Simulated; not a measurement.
# C3H9BSi: single point in a Gaussian basis in Python

The task is a single point in a Gaussian basis, for C3H9BSi.

All numbers are computed with an electronic-structure code through its Python package. Level of theory: B3LYP/STO-3G.

### Step 1. The system

Bond lengths: C1–C2 1.465 Å, C2–Si3 1.844 Å, C2–B4 1.579 Å, C2–C5 1.491 Å, B4–C5 1.593 Å, C1–H6 1.110 Å, C1–H7 1.149 Å, C1–H8 1.122 Å, Si3–H9 1.471 Å, Si3–H10 1.498 Å, Si3–H11 1.475 Å, B4–H12 1.210 Å, C5–H13 1.155 Å, C5–H14 1.070 Å. Angles (14 of 27 angles, heavy atoms first): C1–C2–Si3 117.2°, C1–C2–B4 118.0°, C1–C2–C5 118.0°, Si3–C2–B4 112.5°, Si3–C2–C5 117.1°, B4–C2–C5 62.4°, C2–B4–C5 56.1°, C2–C5–B4 61.5°, C2–C1–H6 114.5°, C2–C1–H7 110.9°, C2–C1–H8 113.6°, C2–Si3–H9 112.5°, C2–Si3–H10 111.1°, C2–Si3–H11 110.9°.

The script holds or builds the structure itself.

### Step 2. The code

run_energy.py reads:

```python
from pathlib import Path
import logging
import sys

import dft as az

logging.basicConfig(stream=sys.stdout, format="%(levelname)s %(message)s")
log = logging.getLogger("c3h9bsi")
log.setLevel(logging.INFO)

geometry_ang = [
    ("C", (-1.2048, 0.9303, 0.2299)),
    ("C", (-0.1122, -0.0018, -0.0591)),
    ("Si", (1.397, 0.117, 0.9937)),
    ("B", (-0.4847, -1.4939, -0.4156)),
    ("C", (0.0766, -0.4416, -1.4716)),
    ("H", (-1.5798, 0.8912, 1.2734)),
    ("H", (-0.874, 2.0166, 0.0541)),
    ("H", (-2.0916, 0.8067, -0.4468)),
    ("H", (2.3986, -0.9064, 0.6577)),
    ("H", (1.0599, -0.0692, 2.4411)),
    ("H", (2.0314, 1.4412, 0.8547)),
    ("H", (-0.9843, -2.5534, -0.1137)),
    ("H", (-0.7194, -0.0589, -2.2155)),
    ("H", (1.0744, -0.707, -1.7536)),
]
c3h9bsi = az.Crystal.molecule()
for symbol, xyz in geometry_ang:
    c3h9bsi = c3h9bsi.atom(symbol, xyz)

model = c3h9bsi.calculation()
model = model.basis(gaussian="STO-3G").functional("b3lyp")
model = model.orbitals()
print(model.to_yaml())
done = model.run(runs_dir="c3h9bsi_runs")
data = done.report

for key in ("converged", "free_energy_ev", "reference_energy_ev", "n_frozen", "n_occupied", "n_virtual"):
    log.info(f"{key:22s} {data[key]}")

state = data["mean_field"]["state"]
log.info(f"mean field: {state['energy']['hartree']:.7f} Ha, <S^2> = {abs(state['spin_squared']):.4f}, stability: {state.get('stability', {}).get('kind')}")

lines = Path(data["orbitals_path"]).read_text().splitlines()
field_of = lambda key: [line.split("=")[1].strip() for line in lines if line.startswith(key)]
orbitals = [(27.211386 * float(e), s, float(n)) for e, s, n in zip(field_of("Ene="), field_of("Spin="), field_of("Occup="))]
homo = max(e for e, _, n in orbitals if n > 0.5)
lumo = min(e for e, _, n in orbitals if n < 0.5)
for e, spin, n in sorted(orbitals):
    if homo - 15 < e < lumo + 5:
        log.info(f"{spin:6s} {e:10.3f} eV  occupation {n:.0f}")
```

### Step 3. Launch

Run with:

```sh
$ python run_energy.py
```

What it wrote:

```text
crystal:
  periodic: [false, false, false]
  atoms:
    - { symbol: C, position_ang: [-1.2048, 0.9303, 0.2299] }
    - { symbol: C, position_ang: [-0.1122, -0.0018, -0.0591] }
    - { symbol: Si, position_ang: [1.397, 0.117, 0.9937] }
    - { symbol: B, position_ang: [-0.4847, -1.4939, -0.4156] }
    - { symbol: C, position_ang: [0.0766, -0.4416, -1.4716] }
    - { symbol: H, position_ang: [-1.5798, 0.8912, 1.2734] }
    - { symbol: H, position_ang: [-0.874, 2.0166, 0.0541] }
    - { symbol: H, position_ang: [-2.0916, 0.8067, -0.4468] }
    - { symbol: H, position_ang: [2.3986, -0.9064, 0.6577] }
    - { symbol: H, position_ang: [1.0599, -0.0692, 2.4411] }
    - { symbol: H, position_ang: [2.0314, 1.4412, 0.8547] }
    - { symbol: H, position_ang: [-0.9843, -2.5534, -0.1137] }
    - { symbol: H, position_ang: [-0.7194, -0.0589, -2.2155] }
    - { symbol: H, position_ang: [1.0744, -0.707, -1.7536] }
basis:
  gaussian:
    orbitals: STO-3G
hamiltonian:
  xc: b3lyp
output:
  orbitals: {}

INFO converged              True
INFO free_energy_ev         -11671.698595962866
INFO reference_energy_ev    -11671.698595962866
INFO n_frozen               0
INFO n_occupied             [23, 23]
INFO n_virtual              [15, 15]
INFO mean field: -428.9270120 Ha, <S^2> = 0.0000, stability: minimum
INFO Alpha     -17.763 eV  occupation 2
INFO Alpha     -14.498 eV  occupation 2
INFO Alpha     -12.976 eV  occupation 2
INFO Alpha     -11.404 eV  occupation 2
INFO Alpha     -11.042 eV  occupation 2
INFO Alpha     -10.351 eV  occupation 2
INFO Alpha      -9.837 eV  occupation 2
INFO Alpha      -9.115 eV  occupation 2
INFO Alpha      -7.964 eV  occupation 2
INFO Alpha      -7.824 eV  occupation 2
INFO Alpha      -7.395 eV  occupation 2
INFO Alpha      -6.245 eV  occupation 2
INFO Alpha      -4.387 eV  occupation 2
INFO Alpha       1.464 eV  occupation 0
```

Run time: 1.9 s. Hardware: 1 thread of Arm Neoverse V2, shared host; peak memory 0.16 GiB.

Lines on the test bed's own set-up are left out of the output.

### Step 4. What the engine kept of the run

The report of the run holds:

```
             item         value
SCF cycles in all            13
         orbitals            38
total energy (eV)  -11671.69860
```

### Step 5. Pictures from the orbitals

Orbitals, density, ELF and potential are computed afterwards from the orbital file.

Frontier orbitals at B3LYP/STO-3G, with the share of their density that lies nearest to each atom:

```
orbital  energy (eV)                    lies on
   HOMO        -4.39  B4 37 %; C2 24 %; C5 16 %
   LUMO         1.46           B4 78 %; H12 7 %
```

ELF in a plane through or near 5 of the atoms.

Ten even steps from '0' (0.00) to '9' (1.00):
```
0000000000000000000000000000
0000000000000000000000000000
0000000000000000000000000000
0000000000000000000000000000
0000000000000122210000000000
0000000000000255543566100000
0000001122000363159999810000
0000013455311361349999830000
0000125521355688669999500000
0000135247158434521221000000
0000135246168534410000000000
0000368954444555553100000000
0001799999511147985200000000
0002999999300158985200000000
0000699999000024652100000000
0000037873000001110000000000
0000000000000000000000000000
0000000000000000000000000000
0000000000000000000000000000
0000000000000000000000000000
```
The map spans 9.8 Å across and 9.1 Å up, centred on the molecule. Atoms in the plane (x, y in Å): C1 (0.8, 1.3), C2 (0.1, 0.0), Si3 (-1.7, 0.0), H8 (1.9, 1.2), H9 (-2.3, -1.3).

On the surface of density 0.002 e/bohr³ the electrostatic potential runs from -0.57 V near C5 to 1.43 V near B4.

### Step 6. Outcome

```
                                      quantity           value
                                  total energy  -11671.6986 eV
HOMO-LUMO gap of the mean field (B3LYP/STO-3G)         5.85 eV
```

The run converged in 13 cycles with 38 orbitals. The geometry is a force-field or estimated start, not a minimum of this method, and the basis set is short of its limit. Alpha marks a spatial orbital of a restricted run, filled by both spins. b3lyp holds the VWN-RPA fit, as in Gaussian; the form of ORCA and Turbomole is b3lyp5. Levels such as HOMO and LUMO are orbital energies: with these approximate functionals they aren't the ionisation energy and electron affinity, and their gap isn't the fundamental gap.
